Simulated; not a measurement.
# CsAs7: what a guessed cell relaxes into, part 4 of 4

The task: take a trial cell of CsAs7 to zero force and stress.

DFT PBE, scalar-relativistic, plane waves, PAW. Earlier steps stand in the parts before.

## (5) Relaxing again on a mesh for the new cell

Contents of input.yaml:

```yaml
crystal:
  lattice:
    - [5.7908995577, 0.0, 0.0]
    - [0.0, 5.7908995577, 0.0]
    - [0.0, 0.0, 5.7908995577]
  atoms:
    - { symbol: Cs, position: [0.0, 0.0, 0.0] }
    - { symbol: As, position: [0.5, 0.5, 0.5] }
    - { symbol: As, position: [0.5, 0.0, 0.0] }
    - { symbol: As, position: [0.0, 0.5, 0.0] }
    - { symbol: As, position: [0.0, 0.0, 0.5] }
    - { symbol: As, position: [0.0, 0.5, 0.5] }
    - { symbol: As, position: [0.5, 0.0, 0.5] }
    - { symbol: As, position: [0.5, 0.5, 0.0] }
basis:
  ecutwfc: 420
kpoints:
  mp_grid: { grid: [8, 8, 8] }
hamiltonian:
  xc: pbe
scf:
  occupations: { method: gaussian, width: 0.1 }
output:
  forces: true
  stress: true
  eigenvalues: true
  write_density: true
  write_potential: true
  elf: true
  volumetric_format: npy
relax:
  adjacent_minimum: "off"
  f_tol: 0.01
  max_steps: 80
  cell: { stress_tol: 0.05 }
```

Run with:

```sh
$ dft run input.yaml --threads 1 --pin off --max-ram 2048MiB --backend cpu --events-out ev --progress --plain --runs-dir out
```

The program printed:

```text
Warning: RAYON_NUM_THREADS=1 ignored (pool sized by the plan → 1); use --threads N
Engine: dft, x86_64-unknown-linux-gnu
Pseudopotentials: kind: paw
Pseudopotential: Cs, paw, valence charge 9, recommended cutoff 420 eV (normal), Cs.paw
Pseudopotential: As, paw, valence charge 15, recommended cutoff 420 eV (normal), As.paw
Functional definition: PBE
  parameter kappa = 0.804
  parameter beta = 0.06672455060314922
  exchange = pbe_x(kappa = kappa, mu = beta*pi^2/3)
  correlation = pbe_c(beta = beta)
Crystal: 8 atoms, lattice volume = 194.195 Å³
Basis set: ecut = 420 eV, 3791 PW (Γ), exchange–correlation on 80×80×80 points (8 copies of the dense FFT grid, shifted against one another)
Bands: 69, of which v1, the nominal top of the filled ones, is band 57 counted from 1 (56 counted from 0)
Symmetry: 48 space group operations
Space group: Pm-3m (ITA 221), of the structure as read, at distance tolerance 5.8e-5 Å
k-points: 35 of 512
Non-local potential: Cs, projectors of the file, l = 0: 3, l = 1: 2, l = 2: 2, l = 3: 2
Non-local potential: As, projectors of the file, l = 0: 2, l = 1: 2, l = 2: 3, l = 3: 1
PAW form: soft (Blöchl's): semilocal exchange-correlation on the pseudo side does not see the compensation charge
PAW one-centre angular grid: Cs, 194 points (default); XC on 64 Gauss nodes
PAW one-centre angular grid: As, 590 points (default); XC on 64 Gauss nodes
Initial density: superposition of atomic densities (neutral atoms: chi_scale 0, normalization atom), corrected by the library's trained network
Initial wavefunctions: pseudopotential atomic-orbital guess
Functional: x = pbe(κ = 0.804, μ = 0.2195149727645171), c = pbe(β = 0.06672455060314922)
SCF iter   1: F=—  HF=-39659.434063 eV  |F-HF|=—  |Δ(HF+E_count)|=         —  Δρ=4.40e-3  dr2=1.52e-1  ethr=1.77e-3  ⟨swp⟩=6.4  Hψ=8798  notcnv=0  defer=11
preconditioner: auto → Kerker (q_TF=auto, 2.497 Å⁻¹)  [metal: Δε(μ)=0.041 eV  Ē_g=8.732 eV  σ=0.100 eV  W_gap=0.22  n_scr=56 (ndim 8)  ℏωp=17.3 eV  f_vac=0.009  D(μ)=3.68/eV (n_scr^D=18)]
SCF iter   2: F=—  HF=-39659.418697 eV  |F-HF|=—  |Δ(HF+E_count)|=   1.54e-2  Δρ=3.18e-3  dr2=9.42e-2  ethr=1.34e-4  ⟨swp⟩=1.0  Hψ=2800  notcnv=0  defer=13
SCF iter   3: F=—  HF=-39659.398181 eV  |F-HF|=—  |Δ(HF+E_count)|=   2.05e-2  Δρ=9.10e-4  dr2=9.04e-3  ethr=8.26e-5  ⟨swp⟩=2.0  Hψ=2683  notcnv=0  defer=14
SCF iter   4: F=—  HF=-39659.395360 eV  |F-HF|=—  |Δ(HF+E_count)|=   2.82e-3  Δρ=6.63e-4  dr2=1.15e-3  ethr=7.93e-6  ⟨swp⟩=2.0  Hψ=3563  notcnv=0  defer=17
SCF iter   5: F=—  HF=-39659.395310 eV  |F-HF|=—  |Δ(HF+E_count)|=   4.96e-5  Δρ=2.21e-4  dr2=4.08e-4  ethr=1.01e-6  ⟨swp⟩=1.1  Hψ=2287  notcnv=0  defer=21
SCF iter   6: F=—  HF=-39659.395214 eV  |F-HF|=—  |Δ(HF+E_count)|=   9.66e-5  Δρ=8.51e-5  dr2=3.21e-5  ethr=3.58e-7  ⟨swp⟩=2.0  Hψ=3549  notcnv=0  defer=21
SCF iter   7: F=—  HF=-39659.395312 eV  |F-HF|=—  |Δ(HF+E_count)|=   9.84e-5  Δρ=2.43e-5  dr2=2.22e-6  ethr=2.81e-8  ⟨swp⟩=2.0  Hψ=3915  notcnv=0  defer=38
SCF iter   8: F=—  HF=-39659.395310 eV  |F-HF|=—  |Δ(HF+E_count)|=   1.96e-6  Δρ=8.95e-6  dr2=2.51e-7  ethr=1.95e-9  ⟨swp⟩=2.0  Hψ=4134  notcnv=0  defer=38
SCF iter   9: F=-39659.395310 eV  HF=-39659.395310 eV  |F-HF|=9.75e-10  |Δ(HF+E_count)|=   1.43e-7  Δρ=2.77e-6  dr2=2.40e-8  ethr=8.77e-11  ⟨swp⟩=12.9  Hψ=15886  notcnv=0
SCF 1 converged in 9 iterations: F = -39659.395310 eV  dr2 = 2.40e-8
relax step   1: F+E_penalty+E_count = -39659.39531033 eV  Δ(F+E_penalty+E_count) = +0.000e0 eV  max|allowed force component| = 7.560e-30 eV/Å  Δτ_max = 0.0000 Å  P = +0.246 GPa  Ω = 194.195 Å³  (9 SCF iters, dr2 threshold 1.00e-7 eV, accepted)
Crystal: 8 atoms, lattice volume = 195.695 Å³
Basis set: ecut = 420 eV, 3887 PW (Γ), exchange–correlation on 80×80×80 points (8 copies of the dense FFT grid, shifted against one another)
Initial density: handed on by an earlier stage of this run
Initial wavefunctions: those handed on with the density
iter 1 solved again at ethr=5.91e-7 eV; its pass at ethr=3.10e-3 eV (dr2=6.74e-4 eV) is discarded
SCF iter   1: F=—  HF=-39659.395498 eV  |F-HF|=—  |Δ(HF+E_count)|=         —  Δρ=3.07e-4  dr2=6.47e-4  ethr=5.91e-7  ⟨swp⟩=2.0  Hψ=10052  notcnv=0
preconditioner: auto → Kerker (q_TF=auto, 2.493 Å⁻¹)  [metal: Δε(μ)=0.023 eV  Ē_g=8.676 eV  σ=0.100 eV  W_gap=0.13  n_scr=56 (ndim 8)  ℏωp=17.2 eV  f_vac=0.005  D(μ)=4.51/eV (n_scr^D=26)]
SCF iter   2: F=—  HF=-39659.395440 eV  |F-HF|=—  |Δ(HF+E_count)|=   5.85e-5  Δρ=2.10e-4  dr2=3.22e-4  ethr=5.68e-7  ⟨swp⟩=1.0  Hψ=2415  notcnv=0
SCF iter   3: F=—  HF=-39659.395390 eV  |F-HF|=—  |Δ(HF+E_count)|=   4.99e-5  Δρ=4.95e-5  dr2=1.73e-5  ethr=2.82e-7  ⟨swp⟩=1.9  Hψ=2522  notcnv=0
SCF iter   4: F=—  HF=-39659.395479 eV  |F-HF|=—  |Δ(HF+E_count)|=   8.92e-5  Δρ=3.09e-5  dr2=3.25e-6  ethr=1.52e-8  ⟨swp⟩=2.0  Hψ=3722  notcnv=0
SCF iter   5: F=—  HF=-39659.395479 eV  |F-HF|=—  |Δ(HF+E_count)|=   1.06e-7  Δρ=8.68e-6  dr2=3.83e-7  ethr=2.85e-9  ⟨swp⟩=2.0  Hψ=3122  notcnv=0
SCF iter   6: F=-39659.395479 eV  HF=-39659.395479 eV  |F-HF|=6.58e-8  |Δ(HF+E_count)|=   1.86e-9  Δρ=3.34e-6  dr2=4.24e-8  ethr=1.33e-10  ⟨swp⟩=8.2  Hψ=15778  notcnv=0
SCF 2 converged in 6 iterations: F = -39659.395479 eV  dr2 = 4.24e-8
relax step   2: F+E_penalty+E_count = -39659.39547890 eV  Δ(F+E_penalty+E_count) = -1.686e-4 eV  max|allowed force component| = 1.397e-30 eV/Å  Δτ_max = 0.0000 Å  P = -0.174 GPa  Ω = 195.695 Å³  energy of the carried Pulay correction = -1.553e-4 eV  (6 SCF iters, dr2 threshold 1.51e-7 eV, accepted)
Crystal: 8 atoms, lattice volume = 195.071 Å³
iter 1 solved again at ethr=9.90e-8 eV; its pass at ethr=3.10e-3 eV (dr2=1.13e-4 eV) is discarded
SCF iter   1: F=—  HF=-39659.395811 eV  |F-HF|=—  |Δ(HF+E_count)|=         —  Δρ=1.28e-4  dr2=1.10e-4  ethr=9.90e-8  ⟨swp⟩=2.0  Hψ=9864  notcnv=0
preconditioner: auto → Kerker (q_TF=auto, 2.495 Å⁻¹)  [metal: Δε(μ)=0.032 eV  Ē_g=8.690 eV  σ=0.100 eV  W_gap=0.18  n_scr=56 (ndim 8)  ℏωp=17.2 eV  f_vac=0.005  D(μ)=4.39/eV (n_scr^D=26)]
SCF iter   2: F=—  HF=-39659.395802 eV  |F-HF|=—  |Δ(HF+E_count)|=   8.55e-6  Δρ=8.74e-5  dr2=5.43e-5  ethr=9.61e-8  ⟨swp⟩=1.0  Hψ=2415  notcnv=0
SCF iter   3: F=—  HF=-39659.395886 eV  |F-HF|=—  |Δ(HF+E_count)|=   8.36e-5  Δρ=1.97e-5  dr2=2.27e-6  ethr=4.77e-8  ⟨swp⟩=2.0  Hψ=2576  notcnv=0
SCF iter   4: F=—  HF=-39659.395885 eV  |F-HF|=—  |Δ(HF+E_count)|=   4.91e-7  Δρ=1.27e-5  dr2=5.36e-7  ethr=1.99e-9  ⟨swp⟩=2.3  Hψ=3831  notcnv=0
iter 5 did not close the SCF: its close was put off for the readings that it lacked (scf_convergence_deferred on its scf_iter line)
SCF iter   5: F=-39659.395885 eV  HF=-39659.395885 eV  |F-HF|=3.22e-8  |Δ(HF+E_count)|=   1.27e-8  Δρ=3.55e-6  dr2=6.46e-8  ethr=4.70e-10  ⟨swp⟩=2.0  Hψ=3111  notcnv=0
SCF iter   6: F=-39659.395885 eV  HF=-39659.395885 eV  |F-HF|=7.39e-9  |Δ(HF+E_count)|=   1.12e-9  Δρ=1.26e-6  dr2=6.35e-9  ethr=5.66e-11  ⟨swp⟩=5.1  Hψ=13461  notcnv=0
SCF 3 converged in 6 iterations: F = -39659.395885 eV  dr2 = 6.35e-9
relax step   3: F+E_penalty+E_count = -39659.39588532 eV  Δ(F+E_penalty+E_count) = -4.064e-4 eV  max|allowed force component| = 3.829e-30 eV/Å  Δτ_max = 0.0000 Å  P = -0.001 GPa  Ω = 195.071 Å³  energy of the carried Pulay correction = -9.080e-5 eV  (6 SCF iters, dr2 threshold 7.56e-8 eV, accepted)
Initial wavefunctions: pseudopotential atomic-orbital guess (no wavefunctions were taken with the density)
iter 1 solved again at ethr=2.07e-7 eV; its pass at ethr=3.10e-3 eV (dr2=2.36e-4 eV) is discarded
SCF iter   1: F=—  HF=-39659.395891 eV  |F-HF|=—  |Δ(HF+E_count)|=         —  Δρ=2.60e-6  dr2=7.62e-9  ethr=2.07e-7  ⟨swp⟩=3.0  Hψ=14479  notcnv=0
eigensolver tolerance schedule: the retry pair's looser diagonalisation over-reported the residual by 31036.37 of it (diagonalisation noise at an unbounded share of the residual, at the tolerance the schedule requests for it); recorded, not acted on — ethr = c·dr2/N_el stays at c = 1.0e-1
preconditioner: auto → Kerker (q_TF=auto, 2.495 Å⁻¹)  [metal: Δε(μ)=0.029 eV  Ē_g=8.690 eV  σ=0.100 eV  W_gap=0.16  n_scr=56 (ndim 8)  ℏωp=17.2 eV  f_vac=0.005  D(μ)=4.42/eV (n_scr^D=26)]
SCF iter   2: F=—  HF=-39659.395984 eV  |F-HF|=—  |Δ(HF+E_count)|=   9.36e-5  Δρ=2.15e-6  dr2=6.49e-9  ethr=6.68e-12  ⟨swp⟩=3.4  Hψ=5797  notcnv=0
SCF iter   3: F=—  HF=-39659.395984 eV  |F-HF|=—  |Δ(HF+E_count)|=   2.05e-9  Δρ=1.14e-6  dr2=2.61e-9  ethr=5.69e-12  ⟨swp⟩=1.0  Hψ=2415  notcnv=0
SCF iter   4: F=—  HF=-39659.395984 eV  |F-HF|=—  |Δ(HF+E_count)|=  7.28e-12  Δρ=2.23e-7  dr2=2.95e-10  ethr=2.29e-12  ⟨swp⟩=2.0  Hψ=3082  notcnv=0
iter 5 did not close the SCF: its close was put off for the readings that it lacked (scf_convergence_deferred on its scf_iter line)
SCF iter   5: F=-39659.395984 eV  HF=-39659.395984 eV  |F-HF|=5.09e-11  |Δ(HF+E_count)|=  1.46e-11  Δρ=7.57e-8  dr2=3.51e-11  ethr=1.00e-12  ⟨swp⟩=2.0  Hψ=3828  notcnv=0
SCF iter   6: F=-39659.395984 eV  HF=-39659.395984 eV  |F-HF|=1.46e-11  |Δ(HF+E_count)|=  7.28e-12  Δρ=3.93e-8  dr2=9.29e-12  ethr=1.00e-12  ⟨swp⟩=4.8  Hψ=10638  notcnv=0
SCF 4 converged in 6 iterations: F = -39659.395984 eV  dr2 = 9.29e-12
relax step   4: F+E_penalty+E_count = -39659.39598435 eV  Δ(F+E_penalty+E_count) = -9.904e-5 eV  max|allowed force component| = 2.597e-30 eV/Å  Δτ_max = 0.0000 Å  P = -0.001 GPa  Ω = 195.071 Å³  stress off target by 1.04e-3 GPa  SCF on the basis re-selected at this cell (its energy is not comparable with the rows above)  (6 SCF iters)
basis re-selected at this cell: Δ(F+E_penalty+E_count) = -9.904e-5 eV, ΔP = +0.000 GPa vs the last step (what re-selecting the basis moved, of the pressure what is left beyond the Pulay correction that the steps carried, after the strain that the cell walked since its last selection, with what the two solves' SCF thresholds leave and, on support functions, any second-order correction that the steps lacked; it is no measure of the basis error at this ecutwfc). This SCF's stress stands 1.04e-3 GPa from its target on what of the cell is left free (relax.cell.stress_tol is 5.00e-2 GPa) and its largest allowed force component is 2.60e-30 eV/Å (relax.f_tol is 1.00e-2 eV/Å): within both
SCF converged after 6 iterations
Free energy (F): -39659.395984 eV
Harris-Foulkes:  -39659.395984 eV  (|F-HF|=1.46e-11)
Internal energy: -39659.373902 eV  (E = F + TS)
E sigma→0 (E₀):  -39659.384943 eV
Entropy (-TS):   -0.022082 eV (-2.760 meV/atom)
Fermi energy:    9.259364 eV
--- Per-component energies (eV) ---
  E_band       = -1735.409321
  E_kinetic    = 855.430967
  E_local      = -12492.459023  (includes V_loc(G=0)·N_el)
  E_nonlocal   = -4666.095363
  E_hartree    = 6815.747282
  E_xc         = -726.230010
  E_vxc        = -677.551825  (∫ρ·V_xc dr)
  E_paw        = -17906.631807  (= ΣΔE_a)
  E_vpaw       = 1613.771127  (= ΣTr[D̂ρ^β])
  E_aug_tail   = 0.000059  (compensation charges beyond the density's cutoff)
  E_ewald      = -11539.136007
  E_smearing   = -0.022082  (= −TS)
  E_closure    = -0.000000  (closes the sum)
  Σ components = -39659.395984   (vs F -39659.395984, Δ=0.00e0)
--- Forces (eV/Å), atoms counted from 1 ---
  atom   1  Cs    -0.00000000     0.00000000     0.00000000
  atom   2  As     0.00000000    -0.00000000     0.00000000
  atom   3  As    -0.00000000    -0.00000000     0.00000000
  atom   4  As     0.00000000     0.00000000    -0.00000000
  atom   5  As     0.00000000     0.00000000    -0.00000000
  atom   6  As     0.00000000    -0.00000000    -0.00000000
  atom   7  As    -0.00000000     0.00000000     0.00000000
  atom   8  As     0.00000000    -0.00000000     0.00000000
  max |Σ_I F_I| component: 8.68e-30 eV/Å
--- Stress (GPa, compression-positive) ---
       -0.001042      -0.000000       0.000000
       -0.000000      -0.001042       0.000000
        0.000000       0.000000      -0.001042
  P = ⅓ Tr σ = -0.0010 GPa (-0.010 kbar)
--- Band table (eV; the first three rows and the last of 35) ---
  k-point 0: bands = ["-26.6750", "-26.6750", "-26.6731", "-26.6724", "-26.6724", "-26.6711", "-26.6711", "-26.6711", "-26.6689", "-26.6689", "-26.6689", "-26.6668", "-26.6665", "-26.6665", "-26.6665", "-26.5779", "-26.5779", "-26.5779", "-26.5708", "-26.5708", "-26.2773", "-26.2748", "-26.2748", "-26.2682", "-26.2682", "-26.2682", "-26.2671", "-26.2671", "-26.2671", "-26.2619", "-26.2619", "-26.2619", "-26.2616", "-26.2616", "-26.2593", "-12.4069", "-3.6823", "-1.8870", "-1.8870", "-0.6056", "-0.1098", "-0.1098", "-0.1098", "0.4294", "0.4294", "2.4949", "4.4237", "4.4237", "4.4237", "5.7974", "5.7974", "5.7974", "7.1515", "7.1515", "7.1515", "10.5412", "10.5412", "10.5412", "11.6137", "11.6137", "11.6137", "13.1944", "13.1944", "13.1944", "14.1563", "14.1563", "14.1563", "14.7383", "14.7383"]
  k-point 1: bands = ["-26.6750", "-26.6742", "-26.6730", "-26.6723", "-26.6722", "-26.6711", "-26.6710", "-26.6710", "-26.6689", "-26.6688", "-26.6688", "-26.6667", "-26.6665", "-26.6665", "-26.6665", "-26.5780", "-26.5780", "-26.5779", "-26.5716", "-26.5708", "-26.2773", "-26.2748", "-26.2748", "-26.2682", "-26.2682", "-26.2682", "-26.2672", "-26.2672", "-26.2671", "-26.2619", "-26.2619", "-26.2619", "-26.2617", "-26.2615", "-26.2594", "-12.4054", "-3.6512", "-2.0376", "-1.8295", "-0.7310", "-0.1027", "-0.1027", "-0.0196", "0.2751", "0.6518", "2.3440", "4.4418", "4.4418", "4.7055", "5.7556", "5.7556", "6.0831", "7.0695", "7.0695", "7.4305", "10.0287", "10.5164", "10.5164", "11.6642", "11.8760", "11.8760", "12.5463", "13.2030", "13.2030", "13.5535", "14.1356", "14.1356", "14.5072", "14.8098"]
  k-point 2: bands = ["-26.6749", "-26.6728", "-26.6725", "-26.6721", "-26.6717", "-26.6711", "-26.6710", "-26.6710", "-26.6689", "-26.6684", "-26.6684", "-26.6667", "-26.6667", "-26.6666", "-26.6665", "-26.5782", "-26.5782", "-26.5779", "-26.5735", "-26.5708", "-26.2771", "-26.2751", "-26.2749", "-26.2682", "-26.2681", "-26.2681", "-26.2673", "-26.2673", "-26.2671", "-26.2621", "-26.2619", "-26.2619", "-26.2619", "-26.2614", "-26.2599", "-12.4019", "-3.5717", "-2.3102", "-1.6590", "-1.0226", "-0.1040", "-0.0853", "-0.0853", "0.1597", "1.1396", "2.0699", "4.4841", "4.4841", "5.4425", "5.6696", "5.6696", "6.8544", "6.8719", "6.8719", "8.0491", "9.1114", "10.4862", "10.4862", "11.2087", "11.8066", "12.2381", "12.5688", "12.5688", "13.2167", "13.2167", "13.6280", "14.0239", "14.1130", "14.1130"]
  k-point 34: bands = ["-26.6710", "-26.6708", "-26.6708", "-26.6708", "-26.6707", "-26.6707", "-26.6673", "-26.6673", "-26.6673", "-26.6670", "-26.6670", "-26.6670", "-26.6658", "-26.6658", "-26.6658", "-26.5793", "-26.5793", "-26.5789", "-26.5789", "-26.5789", "-26.2762", "-26.2762", "-26.2762", "-26.2679", "-26.2679", "-26.2679", "-26.2677", "-26.2677", "-26.2677", "-26.2628", "-26.2628", "-26.2628", "-26.2623", "-26.2620", "-26.2620", "-12.3783", "-2.2864", "-2.2864", "-2.2864", "-1.5140", "-1.5140", "-1.5140", "-1.4454", "2.0948", "2.0948", "2.0948", "7.2457", "7.6978", "7.6978", "8.6315", "8.6315", "8.6315", "8.7170", "8.7170", "8.7170", "8.7786", "8.7786", "8.8024", "8.8024", "8.8024", "9.0055", "9.0055", "9.0055", "9.0507", "9.0507", "9.0507", "9.1612", "17.1831", "17.1831"]
--- Relaxed structure (3 steps of the walk, 3 accepted, 1 SCFs on fresh bases) ---
  F+E_penalty+E_count = -39659.39598435 eV   max|allowed force component| = 2.597e-30 eV/Å   (the final SCF, on the basis selected at the relaxed cell)
  cell:  # Å, volume = 195.0706 Å³
    - [5.799589798650831, -4.49383653690355e-34, -6.419766481290786e-34]
    - [-4.49383653690355e-34, 5.799589798650831, 0.0]
    - [-6.419766481290786e-34, 0.0, 5.799589798650831]
  atoms:
    - { symbol: Cs, position: [-4.175720747987118e-46, 1.0161389827448669e-47, 1.1658028639243436e-47] }
    - { symbol: As, position: [0.5, 0.5, 0.5] }
    - { symbol: As, position: [0.5, -5.612805891193611e-49, -3.4745941231198543e-48] }
    - { symbol: As, position: [-2.125382497465314e-46, 0.5, -3.4659004062615615e-48] }
    - { symbol: As, position: [-2.0458410196929702e-46, 4.103941162868803e-47, 0.5] }
    - { symbol: As, position: [-3.9482080297481914e-47, 0.5, 0.5] }
    - { symbol: As, position: [0.5, 3.094526981344744e-47, 0.5] }
    - { symbol: As, position: [0.5, 0.5, 3.1816591108937497e-47] }
```

Wall time 1.9 min (1 thread of Intel Xeon Platinum 8488C (Sapphire Rapids), shared host); peak memory 0.71 GiB.

The steps of the relaxation:

| step | E - E(step 1) (eV/cell) | largest force component (eV/Å) | pressure (GPa) | volume (Å³) |
| --- | --- | --- | --- | --- |
| 1 | 0.0000 | 0.0000 | 0.25 | 194.20 |
| 2 | -0.0002 | 0.0000 | -0.17 | 195.69 |
| 3 | -0.0006 | 0.0000 | 0.00 | 195.07 |
| 4 | -0.0007 | 0.0000 | 0.00 | 195.07 |

Step 1 is the start. Step 4 repeats the geometry before it on a plane-wave basis chosen anew for that cell, so its energy need not be comparable with the rows above.

|  | before | after | change |
| --- | --- | --- | --- |
| a (Å) | 5.791 | 5.800 | +0.2 % |
| b (Å) | 5.791 | 5.800 | +0.2 % |
| c (Å) | 5.791 | 5.800 | +0.2 % |
| volume (Å³/atom) | 24.27 | 24.38 | +0.5 % |
| shortest distance (Å) | 2.895 | 2.900 | +0.2 % |
| space group (0.01 Å) | Pm-3m | Pm-3m | same |

The run keeps the 48 symmetry operations of the start, so it could not have lowered the symmetry.

Density in a lattice plane of the grid's cell (edges 5.80 and 5.80 Å, at 0.000 of the third edge), which holds Cs and As.

Ten even steps from ' ' (-0.04 e/Å³) to '@' (31.45 e/Å³):
```
                    ..--++--..                  
                        ..                      
                                                
                                                
                                                
                                                
                                                
..                      ..                      
++--..              ..--++--..              ..--
@@**::              ::**@@**::              ::**
++--..              ..--++--..              ..--
..                      ..                      
                                                
                                                
                                                
                                                
                                                
                        ..                      
                    ..--++--..                  
                    ::**@@**::                  
```
Columns run along the first of these edges and rows up along the second, over one cell in 24 and 20 even steps from the bottom left corner. Atoms in the plane (fractional): Cs at (1.00, 0.00), As at (0.50, 1.00), As at (1.00, 0.50), As at (0.50, 0.50).

ELF in the same plane.

Values, 12 rows by 12 columns:
```
0.42 0.76 0.78 0.28 0.62 0.60 0.40 0.60 0.62 0.28 0.78 0.76
0.85 0.78 0.38 0.12 0.45 0.63 0.64 0.63 0.45 0.12 0.38 0.78
0.38 0.28 0.12 0.08 0.23 0.44 0.51 0.44 0.23 0.08 0.12 0.28
0.66 0.62 0.45 0.23 0.43 0.60 0.64 0.60 0.43 0.23 0.45 0.62
0.42 0.60 0.63 0.44 0.60 0.60 0.42 0.60 0.60 0.44 0.63 0.60
0.37 0.40 0.64 0.51 0.64 0.42 0.35 0.42 0.64 0.51 0.64 0.40
0.42 0.60 0.63 0.44 0.60 0.60 0.42 0.60 0.60 0.44 0.63 0.60
0.66 0.62 0.45 0.23 0.43 0.60 0.64 0.60 0.43 0.23 0.45 0.62
0.38 0.28 0.12 0.08 0.23 0.44 0.51 0.44 0.23 0.08 0.12 0.28
0.85 0.78 0.38 0.12 0.45 0.63 0.64 0.63 0.45 0.12 0.38 0.78
0.42 0.76 0.78 0.28 0.62 0.60 0.40 0.60 0.62 0.28 0.78 0.76
0.05 0.42 0.85 0.38 0.66 0.42 0.37 0.42 0.66 0.38 0.85 0.42
```
Columns run along the first of these edges and rows up along the second, over one cell in 12 and 12 even steps from the bottom left corner. Atoms in the plane (fractional): Cs at (1.00, 0.00), As at (0.50, 1.00), As at (1.00, 0.50), As at (0.50, 0.50).

Both are smooth fields of the valence electrons: close to the nuclei they are not physical.

Outside the cores ELF peaks at 0.69 in the shell around As, 0.9 Å from As.

## (6) Results

What follows sums up all 4 parts. Changes of volume or cell count from the first structure of part 1.

| quantity | value |
| --- | --- |
| symmetry at the end (tolerance 0.05 Å) | space group Pm-3m (No. 221) |
| conventional cell | a = 5.800 Å, b = 5.800 Å, c = 5.800 Å, α = 90.00°, β = 90.00°, γ = 90.00° |
| volume | 24.38 Å³/atom |
| energy over the elements | +0.54 eV/atom |
| gap on the mesh | none (metal) |

What this shows: The space group Pm-3m (No. 221) is kept, and the volume per atom shrinks by 9.7 % from the first guess. The formation energy is positive, so the separate elements lie lower. No finished test with a distortion of lower symmetry is shown, so the end may be a saddle point.
